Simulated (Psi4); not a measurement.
# SiHOF2 (SMILES O[Si](F)F) at U-wB97M-V/def2-TZVPD (density fitting, sweep point 5)

Aim: the vertical doublet–quartet gap of SiHOF2 at U-wB97M-V/def2-TZVPD (density fitting, sweep point 5), from 2 runs. Input form: a Python script.

The calculation is run with Psi4 1.11.

4 further runs of the same task are left out: 4 set aside as unsound or not needed.

**1. The system as given**

SiHOF2 has 5 atoms, charge 0, and is taken as a doublet. As SMILES, `O[Si](F)F`. Geometry: relaxed at PBE0-D4/def2-TZVP. This is one conformer, not always the lowest.

Bond lengths: O1–Si2 1.627 Å, Si2–F3 1.584 Å, Si2–F4 1.592 Å, O1–H5 0.959 Å. Angles: O1–Si2–F3 105.6°, O1–Si2–F4 111.0°, F3–Si2–F4 107.4°, Si2–O1–H5 118.5°.

**2. A single-point energy at U-wB97M-V/def2-TZVPD (density fitting, sweep point 5)**

Contents of calc.py:

```python
import psi4

psi4.set_memory(1600000000)
psi4.set_num_threads(1)
psi4.set_output_file('f2hosi.out', False)

mol = psi4.geometry("""
0 2
O      0.144800     1.087900    -0.214100
Si    -0.086900    -0.365800     0.478600
F      1.362100    -0.934000     0.772500
F     -0.797000    -1.371300    -0.531000
H     -0.623100     1.583200    -0.506000
symmetry c1
""")

psi4.set_options(dict(reference='uks', puream=True, scf_type='df', dft_radial_points=75, dft_spherical_points=302, maxiter=150))

e_tot, wfn = psi4.energy("wb97m-v/def2-TZVPD", return_wfn=True)
print(f'total energy {e_tot:.8f} hartree = {e_tot * 27.211386:.5f} eV')
for k, v in sorted(psi4.core.scalar_variables().items()):
    print(f'{k:45s} {v:18.10f}')
```

Command:

```sh
$ python calc.py
```

f2hosi.out (excerpt; [...] marks lines left out):

```text
[...]
  Running in c1 symmetry.
[...]
  Nuclear repulsion =  177.109287461459019
[...]
  Multiplicity = 2
[...]
  Nalpha       = 21
  Nbeta        = 20
[...]
    Number of basis functions: 172
[...]
   @DF-UKS iter   1:  -564.99724642989293   -6.04096e-01   4.48199e-03 ADIIS/DIIS
[...]
   @DF-UKS iter   9:  -565.18950051872582   -3.62851e-08   5.81531e-07 DIIS
[...]
   @S^2 Observed:                7.510181132E-01
[...]
    Orbital Energies [Eh]
    ---------------------
    Alpha Occupied:
       1A    -66.495576     2A    -24.917593     3A    -24.916786
       4A    -19.374720     5A     -5.521181     6A     -3.837789
       7A     -3.835294     8A     -3.834102     9A     -1.354849
      10A     -1.336429    11A     -1.174516    12A     -0.720591
      13A     -0.655145    14A     -0.625228    15A     -0.597951
      16A     -0.579533    17A     -0.563332    18A     -0.549664
      19A     -0.526507    20A     -0.486561    21A     -0.330834
    Alpha Virtual:
      22A      0.026797    23A      0.055518    24A      0.063454
      25A      0.075413    26A      0.098149    27A      0.103735
[...]
  @DF-UKS Final Energy:  -565.18950051872582
   => Energetics <=
    Nuclear Repulsion Energy =            177.1092874614590187
    One-Electron Energy =               -1136.7473385399491690
    Two-Electron Energy =                 432.3331784426701461
    DFT Exchange-Correlation Energy =     -38.0551125930374994
    Empirical Dispersion Energy =           0.0000000000000000
    VV10 Nonlocal Energy =                  0.1704847101317590
    Total Energy =                       -565.1895005187258221
[...]
 Multipole Moments:
 ------------------------------------------------------------------------------------
     Multipole            Electronic (a.u.)      Nuclear  (a.u.)        Total (a.u.)
 ------------------------------------------------------------------------------------
 L = 1.  Multiply by 2.5417464519 to convert [e a0] to [Debye]
 Dipole X            :          0.3120784           -1.0073125           -0.6952341
 Dipole Y            :         -2.6497555            3.2666125            0.6168570
 Dipole Z            :          0.5988932           -0.5366228            0.0622705
 Magnitude           :                                                    0.9315259
[...]
```

The script printed:

```text
total energy -565.18950052 hartree = -15379.58966 eV
CURRENT ENERGY                                   -565.1895005187
CURRENT REFERENCE ENERGY                         -565.1895005187
DD SOLVATION ENERGY                                 0.0000000000
DFT FUNCTIONAL TOTAL ENERGY                      -565.1895005187
DFT TOTAL ENERGY                                 -565.1895005187
DFT VV10 ENERGY                                     0.1704847101
DFT XC ENERGY                                     -38.0551125930
GRID ELECTRONS ALPHA                               20.9999995660
GRID ELECTRONS BETA                                19.9999995379
GRID ELECTRONS TOTAL                               40.9999991039
NUCLEAR REPULSION ENERGY                          177.1092874615
ONE-ELECTRON ENERGY                             -1136.7473385399
PCM POLARIZATION ENERGY                             0.0000000000
PE ENERGY                                           0.0000000000
SCF ITERATION ENERGY                             -565.1895005187
SCF ITERATIONS                                      9.0000000000
SCF TOTAL ENERGY                                 -565.1895005187
TWO-ELECTRON ENERGY                               432.3331784427
XC GRID RADIAL POINTS                              75.0000000000
XC GRID SPHERICAL POINTS                          302.0000000000
XC GRID TOTAL POINTS                           109863.0000000000
```

It took 91 s on 1 thread of Intel Xeon Platinum 8259CL at 2.50GHz (Skylake/Cascade Lake), shared host; peak memory 1 GiB.

**3. The quartet at the same level**

Contents of job.py:

```python
import psi4

psi4.set_memory('1600 MB')
psi4.set_num_threads(1)
psi4.set_output_file('psi4.out', False)

mol = psi4.geometry("""
0 4
O      0.144800     1.087900    -0.214100
Si    -0.086900    -0.365800     0.478600
F      1.362100    -0.934000     0.772500
F     -0.797000    -1.371300    -0.531000
H     -0.623100     1.583200    -0.506000
symmetry c1
""")

psi4.set_options(dict(reference='uks', puream=True, scf_type='df', dft_radial_points=75, dft_spherical_points=302, maxiter=150))

e_tot, wfn = psi4.energy("wb97m-v/def2-TZVPD", molecule=mol, return_wfn=True)
print(f'wb97m-v/def2-TZVPD energy: {e_tot:.10f} Eh')
```

Command:

```sh
$ python job.py
```

psi4.out (excerpt; [...] marks lines left out):

```text
[...]
  Running in c1 symmetry.
[...]
  Nuclear repulsion =  177.109287461459019
[...]
  Multiplicity = 4
[...]
  Nalpha       = 22
  Nbeta        = 19
[...]
    Number of basis functions: 172
[...]
   @DF-UKS iter   1:  -564.76933825777064   -3.76187e-01   2.95096e-03 DIIS/ADIIS
[...]
   @DF-UKS iter  16:  -564.86920959555846   -1.98686e-07   3.98155e-07 DIIS
[...]
   @S^2 Observed:                3.753136736E+00
[...]
    Orbital Energies [Eh]
    ---------------------
    Alpha Occupied:
       1A    -66.559687     2A    -24.966162     3A    -24.963941
       4A    -19.576517     5A     -5.587016     6A     -3.903537
       7A     -3.901224     8A     -3.899803     9A     -1.404177
      10A     -1.382577    11A     -1.358607    12A     -0.849918
      13A     -0.736164    14A     -0.721941    15A     -0.694996
      16A     -0.663214    17A     -0.634641    18A     -0.623668
      19A     -0.606937    20A     -0.590154    21A     -0.393827
      22A     -0.166369
    Alpha Virtual:
      23A      0.027783    24A      0.036727    25A      0.058109
[...]
  @DF-UKS Final Energy:  -564.86920959555846
   => Energetics <=
    Nuclear Repulsion Energy =            177.1092874614590187
    One-Electron Energy =               -1133.4065268363890482
    Two-Electron Energy =                 429.2261930822339195
    DFT Exchange-Correlation Energy =     -37.9682373340366013
    Empirical Dispersion Energy =           0.0000000000000000
    VV10 Nonlocal Energy =                  0.1700740311743006
    Total Energy =                       -564.8692095955584591
[...]
 Multipole Moments:
 ------------------------------------------------------------------------------------
     Multipole            Electronic (a.u.)      Nuclear  (a.u.)        Total (a.u.)
 ------------------------------------------------------------------------------------
 L = 1.  Multiply by 2.5417464519 to convert [e a0] to [Debye]
 Dipole X            :          1.6193717           -1.0073125            0.6120593
 Dipole Y            :         -3.8822089            3.2666125           -0.6155964
 Dipole Z            :          1.2358085           -0.5366228            0.6991858
 Magnitude           :                                                    1.1146463
[...]
```

On the terminal:

```text
wb97m-v/def2-TZVPD energy: -564.8692095956 Eh
```

It took 2.6 min on 1 thread of Intel Xeon Platinum 8259CL at 2.50GHz (Skylake/Cascade Lake), shared host; peak memory 1 GiB.

**4. Summary of results**

Level: U-wB97M-V/def2-TZVPD (density fitting, sweep point 5).

| quantity | value |
| --- | --- |
| doublet: total energy | -565.18950 Eh |
| doublet: dipole moment | 2.37 D |
| doublet: HOMO energy (highest over α and β) | -9.00 eV |
| doublet: LUMO energy (lowest over α and β) | -1.41 eV |
| doublet: ⟨S²⟩ | 0.751 |
| quartet: total energy | -564.86921 Eh |
| quartet: dipole moment | 2.83 D |
| quartet: HOMO energy (highest over α and β) | -4.53 eV |
| quartet: ⟨S²⟩ | 3.753 |
| vertical energy of the quartet above the doublet | 8.716 eV |

What this shows: At this shape the quartet lies 8.72 eV (201 kcal/mol) above the doublet.
